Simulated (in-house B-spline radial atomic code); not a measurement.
**Lv⁵¹⁺: excited configurations**

Aim: the energies of several excited configurations of Lv⁵¹⁺ above a reference configuration, each from its own self-consistent run.

The numbers are computed with in-house B-spline radial atomic code version 1 (Dirac-Hartree-Fock, average of configuration, Fermi nucleus, basis-set limit), except any that are marked as measured or tabulated.

## Step 1: The system

| Item | Value |
| --- | --- |
| element | livermorium (Z = 116) |
| charge | +51 |
| electrons | 65 |
| configuration | [Kr] 4d10 4f14 5s2 5p3 |
| Hamiltonian | Dirac-Coulomb |
| nucleus | Fermi, rms radius 6.123 fm |

Outer shells as boxes (Hund's rule):

[Kr] 4d10 4f14 5s2 5p3
```
[Kr] core
4d [↑↓][↑↓][↑↓][↑↓][↑↓]
4f [↑↓][↑↓][↑↓][↑↓][↑↓][↑↓][↑↓]
5s [↑↓]
5p [↑ ][↑ ][↑ ]
```

The boxes draw the filling by Hund's rule, which heavy ions in jj coupling don't follow; these runs average over all states of the configuration.

The configuration is taken from the isoelectronic series, and need not be the lowest at this charge.

The run's settings:

```ini
Z = 116
electrons = 65.0
configuration = [Kr] 4d10 4f14 5s2 5p3
hamiltonian = dirac
method = hf
spin_polarised = False
nucleus = fermi
rms_radius = 6.122588435307758
mass_number = 293
atomic_mass = 293.204583
speed_of_light = 137.035999084
```

The reference is known from an earlier run: -50677.785549 hartree in all. Up to eight levels, counted from the top:

```
orbital  occupation  energy (eV)  <r> (bohr)
  4p3/2           4     -4278.83      0.2499
  4d3/2           4     -3869.13      0.2399
  4d5/2           6     -3713.92      0.2507
  4f5/2           6     -3189.35      0.2280
  4f7/2           8     -3142.62      0.2330
  5s1/2           2     -2751.28      0.3960
  5p1/2           1     -2627.27      0.3967
  5p3/2           2     -2278.00      0.4573
```

## Step 2: [Kr] 4d10 4f14 5s2 5p2 6g1

Settings: those of step 1 with these lines changed.

```diff
@@ -2,3 +2,3 @@
 electrons = 65.0
-configuration = [Kr] 4d10 4f14 5s2 5p3
+configuration = [Kr] 4d10 4f14 5s2 5p2 6g1
 hamiltonian = dirac
```

From the run's result record (rounded, not every field):

```text
{
  "status": "converged",
  "iterations": 9,
  "energy [hartree]": {"total": -50629.6422712, "kinetic": 76072.974285, "nuclear": -138368.158308, "coulomb": 12299.9061173, "exact_exchange": -634.364365882},
  "breit [hartree]": {"gaunt": 100.7217, "retardation": -9.948349, "frequency_dependence": -2.951706},
  "qed [hartree]": {"uehling": -40.70548, "wichmann_kroll": 2.613443},
  "recoil [hartree]": 0.04370256,
  "orbitals [hartree, bohr; first row names the columns]": [
    ["name", "occ", "eps", "<r>"],
    ["1s1/2", 2.0, -7874.4324, 0.0091514],
    ["2s1/2", 2.0, -1699.998, 0.037461],
    ["2p1/2", 2.0, -1661.7716, 0.028687],
    ["2p3/2", 4.0, -1171.6839, 0.042797],
    ["3s1/2", 2.0, -518.86798, 0.099775],
    ["3p1/2", 2.0, -499.66779, 0.091821],
    ["3p3/2", 4.0, -378.98742, 0.11668],
    ["3d3/2", 4.0, -348.70088, 0.099319],
    ["3d5/2", 6.0, -329.12392, 0.10592],
    ["4s1/2", 2.0, -203.73331, 0.21259],
    ["4p1/2", 2.0, -194.06539, 0.2077],
    ["4p3/2", 4.0, -158.0286, 0.24968],
    ["4d3/2", 4.0, -143.00383, 0.23966],
    ["4d5/2", 6.0, -137.29143, 0.25042],
    ["4f5/2", 6.0, -118.04351, 0.22773],
    ["4f7/2", 8.0, -116.32205, 0.23268],
    ["5s1/2", 2.0, -101.57893, 0.39503],
    ["5p1/2", 0.66667, -97.141458, 0.39575],
    ["5p3/2", 1.3333, -84.247695, 0.45606],
    ["6g7/2", 0.44444, -39.877918, 0.77531],
    ["6g9/2", 0.55556, -39.792208, 0.77802]
  ],
  "sum_r [bohr^k]": {"-1": 1194.129, "1": 12.17156, "2": 3.738885},
  "energy_minus_base [hartree]": 48.1432773
}
```

It took 1.3 s on 1 thread, shared host.

energy_minus_base is the energy less that of the reference run.

## Step 3: Run with [Kr] 4d10 4f14 5s2 5p2 8s1

Settings: those of step 2 with these lines changed.

```diff
@@ -2,3 +2,3 @@
 electrons = 65.0
-configuration = [Kr] 4d10 4f14 5s2 5p2 6g1
+configuration = [Kr] 4d10 4f14 5s2 5p2 8s1
 hamiltonian = dirac
```

Result record:

```text
{
  "status": "converged",
  "iterations": 9,
  "energy [hartree]": {"total": -50619.8647086, "kinetic": 76072.2844988, "nuclear": -138322.1254, "coulomb": 12264.1220849, "exact_exchange": -634.145892214},
  "breit [hartree]": {"gaunt": 100.7449, "retardation": -9.950624, "frequency_dependence": -2.951344},
  "qed [hartree]": {"uehling": -40.71785, "wichmann_kroll": 2.614149},
  "recoil [hartree]": 0.04371059,
  "orbitals [hartree, bohr; first row names the columns]": [
    ["name", "occ", "eps", "<r>"],
    ["1s1/2", 2.0, -7874.9095, 0.0091514],
    ["2s1/2", 2.0, -1700.521, 0.037461],
    ["2p1/2", 2.0, -1662.2791, 0.028687],
    ["2p3/2", 4.0, -1172.2078, 0.042797],
    ["3s1/2", 2.0, -519.4356, 0.099777],
    ["3p1/2", 2.0, -500.22522, 0.091825],
    ["3p3/2", 4.0, -379.55781, 0.11669],
    ["3d3/2", 4.0, -349.26208, 0.099325],
    ["3d5/2", 6.0, -329.68863, 0.10593],
    ["4s1/2", 2.0, -204.32264, 0.21256],
    ["4p1/2", 2.0, -194.64808, 0.20768],
    ["4p3/2", 4.0, -158.6004, 0.24962],
    ["4d3/2", 4.0, -143.57391, 0.2396],
    ["4d5/2", 6.0, -137.85847, 0.25034],
    ["4f5/2", 6.0, -118.61411, 0.22765],
    ["4f7/2", 8.0, -116.89198, 0.23259],
    ["5s1/2", 2.0, -102.09113, 0.3947],
    ["5p1/2", 0.66667, -97.646439, 0.39543],
    ["5p3/2", 1.3333, -84.723248, 0.45558],
    ["8s1/2", 1.0, -30.050711, 1.3022]
  ],
  "sum_r [bohr^k]": {"-1": 1193.732, "1": 12.69334, "2": 4.937435},
  "energy_minus_base [hartree]": 57.9208399
}
```

Wall time 0.96 s (1 thread, shared host).

## Step 4: Run with [Kr] 4d10 4f13 5s2 5p3 7p1

Settings: those of step 3 with these lines changed.

```diff
@@ -2,3 +2,3 @@
 electrons = 65.0
-configuration = [Kr] 4d10 4f14 5s2 5p2 8s1
+configuration = [Kr] 4d10 4f13 5s2 5p3 7p1
 hamiltonian = dirac
```

Result record:

```text
{
  "status": "converged",
  "iterations": 9,
  "energy [hartree]": {"total": -50599.793327, "kinetic": 76076.9142618, "nuclear": -138248.618828, "coulomb": 12201.2999004, "exact_exchange": -629.38866173},
  "breit [hartree]": {"gaunt": 100.855, "retardation": -9.96834, "frequency_dependence": -2.964284},
  "qed [hartree]": {"uehling": -40.72064, "wichmann_kroll": 2.614609},
  "recoil [hartree]": 0.04369281,
  "orbitals [hartree, bohr; first row names the columns]": [
    ["name", "occ", "eps", "<r>"],
    ["1s1/2", 2.0, -7875.6254, 0.0091516],
    ["2s1/2", 2.0, -1701.5378, 0.037465],
    ["2p1/2", 2.0, -1663.2417, 0.02869],
    ["2p3/2", 4.0, -1173.2813, 0.042802],
    ["3s1/2", 2.0, -520.68556, 0.099773],
    ["3p1/2", 2.0, -501.47194, 0.091819],
    ["3p3/2", 4.0, -380.79093, 0.11665],
    ["3d3/2", 4.0, -350.47629, 0.099302],
    ["3d5/2", 6.0, -330.90671, 0.1059],
    ["4s1/2", 2.0, -205.2409, 0.21219],
    ["4p1/2", 2.0, -195.58468, 0.20727],
    ["4p3/2", 4.0, -159.34909, 0.24899],
    ["4d3/2", 4.0, -144.31382, 0.23891],
    ["4d5/2", 6.0, -138.5546, 0.24955],
    ["4f5/2", 5.5714, -119.50553, 0.2266],
    ["4f7/2", 7.4286, -117.76479, 0.23147],
    ["5s1/2", 2.0, -102.52059, 0.39361],
    ["5p1/2", 1.0, -97.959952, 0.39404],
    ["5p3/2", 2.0, -84.904724, 0.45394],
    ["7p1/2", 0.33333, -40.341833, 0.95466],
    ["7p3/2", 0.66667, -36.890816, 1.0452]
  ],
  "sum_r [bohr^k]": {"-1": 1193.099, "1": 12.57817, "2": 4.333202},
  "energy_minus_base [hartree]": 77.9922215
}
```

Wall time 1.1 s (1 thread, shared host).

Radial density 4πr²n(r) and radial functions P(r) = rR(r):

| r (bohr) | 4πr²n | 4f7/2 | 5p3/2 | 7p3/2 |
| --- | --- | --- | --- | --- |
| 0.00116 | 106.8 | 0.0000 | 0.0126 | 0.0066 |
| 0.00178 | 148.9 | 0.0000 | 0.0264 | 0.0139 |
| 0.00271 | 190.4 | 0.0000 | 0.0535 | 0.0281 |
| 0.00414 | 218.1 | 0.0000 | 0.1055 | 0.0554 |
| 0.00633 | 215.9 | 0.0002 | 0.1987 | 0.1043 |
| 0.00968 | 189.4 | 0.0012 | 0.3463 | 0.1815 |
| 0.0148 | 183.4 | 0.0054 | 0.5298 | 0.2770 |
| 0.0226 | 222.9 | 0.0230 | 0.6394 | 0.3320 |
| 0.0345 | 227.1 | 0.0888 | 0.4371 | 0.2203 |
| 0.0527 | 194.1 | 0.2964 | -0.2415 | -0.1395 |
| 0.0806 | 237.2 | 0.8061 | -0.8516 | -0.4378 |
| 0.123 | 179.3 | 1.6319 | -0.1620 | -0.0196 |
| 0.188 | 172.6 | 2.2177 | 1.1449 | 0.5742 |
| 0.287 | 112.8 | 1.7374 | 0.0223 | -0.3058 |
| 0.439 | 28.77 | 0.6198 | -1.8317 | -0.3583 |
| 0.671 | 3.109 | 0.0675 | -0.8986 | 0.8770 |
| 1.03 | 1.556 | 0.0011 | -0.0626 | -1.1770 |
| 1.57 | 0.2107 | 0.0000 | -0.0006 | -0.5163 |
| 2.39 | 6.830e-05 | 0.0000 | 0.0000 | -0.0098 |
| 3.66 | 1.512e-09 | 0.0000 | 0.0000 | 0.0000 |

Clear maxima of the radial density (full grid of the record): 0.0051, 0.028, 0.081, 0.19, 1.0 bohr.

X-ray form factor of the spherical density:

```csv
sinθ/λ (1/Å),f (electrons)
0,65.000
0.1,64.684
0.2,63.777
0.3,62.380
0.4,60.622
0.6,56.422
0.8,51.640
1,46.503
1.4,36.608
1.8,28.768
2.5,19.941
4,12.644
6,7.996
```

## Step 5: Run with [Kr] 4d9 4f14 5s2 5p3 8f1

Settings: those of step 4 with these lines changed.

```diff
@@ -2,3 +2,3 @@
 electrons = 65.0
-configuration = [Kr] 4d10 4f13 5s2 5p3 7p1
+configuration = [Kr] 4d9 4f14 5s2 5p3 8f1
 hamiltonian = dirac
```

Result record:

```text
{
  "status": "converged",
  "iterations": 9,
  "energy [hartree]": {"total": -50562.9119949, "kinetic": 76027.2453728, "nuclear": -138142.755988, "coulomb": 12180.825157, "exact_exchange": -628.226536668},
  "breit [hartree]": {"gaunt": 100.6855, "retardation": -9.942357, "frequency_dependence": -2.959672},
  "qed [hartree]": {"uehling": -40.72032, "wichmann_kroll": 2.614543},
  "recoil [hartree]": 0.04367236,
  "orbitals [hartree, bohr; first row names the columns]": [
    ["name", "occ", "eps", "<r>"],
    ["1s1/2", 2.0, -7876.524, 0.0091515],
    ["2s1/2", 2.0, -1702.2431, 0.03746],
    ["2p1/2", 2.0, -1664.006, 0.028686],
    ["2p3/2", 4.0, -1173.925, 0.042793],
    ["3s1/2", 2.0, -520.93865, 0.099752],
    ["3p1/2", 2.0, -501.7647, 0.091796],
    ["3p3/2", 4.0, -381.01495, 0.11663],
    ["3d3/2", 4.0, -350.75412, 0.099371],
    ["3d5/2", 6.0, -331.15818, 0.10598],
    ["4s1/2", 2.0, -205.38901, 0.21223],
    ["4p1/2", 2.0, -195.70267, 0.2073],
    ["4p3/2", 4.0, -159.49909, 0.2491],
    ["4d3/2", 3.6, -144.60775, 0.23888],
    ["4d5/2", 5.4, -138.85833, 0.2495],
    ["4f5/2", 6.0, -119.64383, 0.22676],
    ["4f7/2", 8.0, -117.90809, 0.23163],
    ["5s1/2", 2.0, -102.79321, 0.39368],
    ["5p1/2", 1.0, -98.232516, 0.39417],
    ["5p3/2", 2.0, -85.177791, 0.454],
    ["8f5/2", 0.42857, -23.801372, 1.526],
    ["8f7/2", 0.57143, -23.677541, 1.5346]
  ],
  "sum_r [bohr^k]": {"-1": 1192.186, "1": 13.0815, "2": 5.814376},
  "energy_minus_base [hartree]": 114.873554
}
```

It took 1.2 s on 1 thread, shared host.

## Step 6: [Kr] 4d9 4f14 5s2 5p3 8p1

Settings: those of step 5 with these lines changed.

```diff
@@ -2,3 +2,3 @@
 electrons = 65.0
-configuration = [Kr] 4d9 4f14 5s2 5p3 8f1
+configuration = [Kr] 4d9 4f14 5s2 5p3 8p1
 hamiltonian = dirac
```

Result record:

```text
{
  "status": "converged",
  "iterations": 9,
  "energy [hartree]": {"total": -50567.0202145, "kinetic": 76035.0621527, "nuclear": -138158.359354, "coulomb": 12184.5410331, "exact_exchange": -628.264045866},
  "breit [hartree]": {"gaunt": 100.7076, "retardation": -9.945276, "frequency_dependence": -2.961246},
  "qed [hartree]": {"uehling": -40.72176, "wichmann_kroll": 2.614661},
  "recoil [hartree]": 0.04367415,
  "orbitals [hartree, bohr; first row names the columns]": [
    ["name", "occ", "eps", "<r>"],
    ["1s1/2", 2.0, -7876.4065, 0.0091516],
    ["2s1/2", 2.0, -1702.164, 0.037461],
    ["2p1/2", 2.0, -1663.9195, 0.028686],
    ["2p3/2", 4.0, -1173.8521, 0.042794],
    ["3s1/2", 2.0, -520.8874, 0.099753],
    ["3p1/2", 2.0, -501.71229, 0.091797],
    ["3p3/2", 4.0, -380.96483, 0.11663],
    ["3d3/2", 4.0, -350.7007, 0.099372],
    ["3d5/2", 6.0, -331.10589, 0.10598],
    ["4s1/2", 2.0, -205.33892, 0.21222],
    ["4p1/2", 2.0, -195.65289, 0.2073],
    ["4p3/2", 4.0, -159.44754, 0.24909],
    ["4d3/2", 3.6, -144.55439, 0.23887],
    ["4d5/2", 5.4, -138.80475, 0.24949],
    ["4f5/2", 6.0, -119.59128, 0.22676],
    ["4f7/2", 8.0, -117.85535, 0.23163],
    ["5s1/2", 2.0, -102.74107, 0.39366],
    ["5p1/2", 1.0, -98.180379, 0.39413],
    ["5p3/2", 2.0, -85.12547, 0.45395],
    ["8p1/2", 0.33333, -29.271151, 1.3189],
    ["8p3/2", 0.66667, -27.122539, 1.4246]
  ],
  "sum_r [bohr^k]": {"-1": 1192.321, "1": 12.93961, "2": 5.329442},
  "energy_minus_base [hartree]": 110.765334
}
```

It took 1.2 s on 1 thread, shared host.

## Step 7: The excitation energies

| net move | configuration | energy above the reference (eV) | largest <r> (bohr) |
| --- | --- | --- | --- |
| 5p → 6g | [Kr] 4d10 4f14 5s2 5p2 6g1 | 1310.05 | 0.778 |
| 5p → 8s | [Kr] 4d10 4f14 5s2 5p2 8s1 | 1576.11 | 1.30 |
| 4f → 7p | [Kr] 4d10 4f13 5s2 5p3 7p1 | 2122.28 | 1.05 |
| 4d → 8p | [Kr] 4d9 4f14 5s2 5p3 8p1 | 3014.08 | 1.42 |
| 4d → 8f | [Kr] 4d9 4f14 5s2 5p3 8f1 | 3125.87 | 1.53 |

Quantum defects of the promoted electron, δ = n − ζ/√(−2ε) with ζ = 52 and ε its orbital energy in hartree:

| promotion | δ |
| --- | --- |
| 5p → 6g | 0.174 |
| 5p → 8s | 1.292 |
| 4f → 7p | 1.038 |
| 4d → 8p | 1.031 |
| 4d → 8f | 0.452 |

**Reading.** The lowest of them is 5p → 6g at 1310.05 eV and the highest 4d → 8f at 3125.87 eV. Koopmans' estimate of the ionisation threshold is 2278.00 eV; 2 configurations exceed it by over 2 % and could autoionise. Of those tabulated, the defect is largest for 8s (1.29) and least for 6g (0.17); at this charge much of the defect is relativistic. Two partly filled shells share a symmetry and can mix in the average, which may lower the energy, for: 4f → 7p; 4d → 8p. These are averages over configurations, without correlation, not spectroscopic levels.
